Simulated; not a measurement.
**GeNH2 (quartet): trial inputs and their diagnosis at distance Ge1–N2 = 3.274 Å**

2 inputs are run for GeNH2 (quartet) as typed; the log has to tell whether the result can be used and what must change.

Method: the settings change from run to run; program: unnamed code, Gaussian basis.

31 further runs of the same task are left out: 6 for a known fault of the program, 18 that didn't finish, 7 set aside as unsound or not needed.

## (1) The geometry

The geometry derives from a PBE0/def2-TZVP stationary point (not a proven minimum). One bond is set to the value named and the two fragments are kept rigid. No spin-orbit coupling is included. The filled d shell of Ge may be among the frozen orbitals whatever the setting's name suggests; the logs give the count.

4 atoms, charge 0, spin multiplicity 4.

Atoms are counted from 1 here; the program's logs count them from 0.

Bond lengths: N2–H3 1.021 Å, N2–H4 1.021 Å. Angles: H3–N2–H4 108.9°.

Geometry (Å):

```
Ge    0.00000    0.00000    2.75246
N     0.00000    0.00000   -0.52154
H     0.00000    0.83087   -1.11546
H     0.00000   -0.83087   -1.11546
```

## (2) Input 1

in.yaml

```yaml
crystal:
  periodic: [false, false, false]
  atoms:
    - {symbol: Ge, position_ang: [0.000000, 0.000000, 2.752458]}
    - {symbol: N, position_ang: [0.000000, 0.000000, -0.521542]}
    - {symbol: H, position_ang: [0.000000, 0.830871, -1.115458]}
    - {symbol: H, position_ang: [0.000000, -0.830871, -1.115458]}
basis:
  gaussian: {orbitals: cc-pVDZ}
magnetization: {spin_polarized: false, initial_magnetization: 3}
correlation: {method: caspt2, electrons: outside_noble_gas}
```

Started as:

```console
$ dft run in.yaml --threads 1 --pin off --events-out ev --progress --plain --max-ram 2393MiB
```

Output:

```text
Error: YAML parse error: error: line 11 column 23: unknown variant `caspt2`, expected one of mp2, rpa, ccsd, ccsd_t, bccd, bccd_t, ccsdt, ccsdt_q, ccsdt_q_b, ccsdtq, fci, sc_nevpt2, fic_nevpt4_sd, fic_mrcisd_q, fic_mrcisd_q_relaxed
  --> <input>:11:23
   |
 9 |   gaussian: {orbitals: cc-pVDZ}
10 | magnetization: {spin_polarized: false, initial_magnetization: 3}
11 | correlation: {method: caspt2, electrons: outside_noble_gas}
   |                       ^ unknown variant `caspt2`, expected one of mp2, rpa, ccsd, ccsd_t, bccd, bccd_t, ccsdt, ccsdt_q, ccsdt_q_b, ccsdtq, fci, sc_nevpt2, fic_nevpt4_sd, fic_mrcisd_q, fic_mrcisd_q_relaxed
```

It took 0.03 s on 1 thread of Arm Neoverse V1, shared host.

Diagnosis: The run was refused. The method's name isn't one that the program knows. Fix: name one from the list in the message.

## (3) Input 2

in.yaml

```yaml
crystal:
  periodic: [false, false, false]
  atoms:
    - {symbol: Ge, position_ang: [0.000000, 0.000000, 2.752458]}
    - {symbol: N, position_ang: [0.000000, 0.000000, -0.521542]}
    - {symbol: H, position_ang: [0.000000, 0.830871, -1.115458]}
    - {symbol: H, position_ang: [0.000000, -0.830871, -1.115458]}
basis:
  gaussian: {orbitals: cc-pVDZ}
magnetization: {spin_polarized: false, initial_magnetization: 3}
correlation: {method: fic_mrcisd_q, electrons: outside_noble_gas, active_space: {window: {electrons: 5, orbitals: 5}, states: [{multiplicity: 4, weights: [1, 1]}], root: 2}}
scf: {lower_state_search: light}
```

The command is unchanged.

Output:

```text
Error: the active space averages no state 2, counted from zero
```

Run time: 0.03 s. Hardware: 1 thread of Arm Neoverse V1, shared host.

What is wrong: The run was refused. The root asked for lies beyond the states averaged. Cure: average more states or name a lower root.

## (4) How the runs ended

| input | level | ended | cause | time |
| --- | --- | --- | --- | --- |
| 1 | 'caspt2'/cc-pVDZ | refused | the method's name isn't one that the program knows | 0.03 s |
| 2 | MRCISD+Q(5,5)/cc-pVDZ | refused | the root asked for lies beyond the states averaged | 0.03 s |

2 refused.
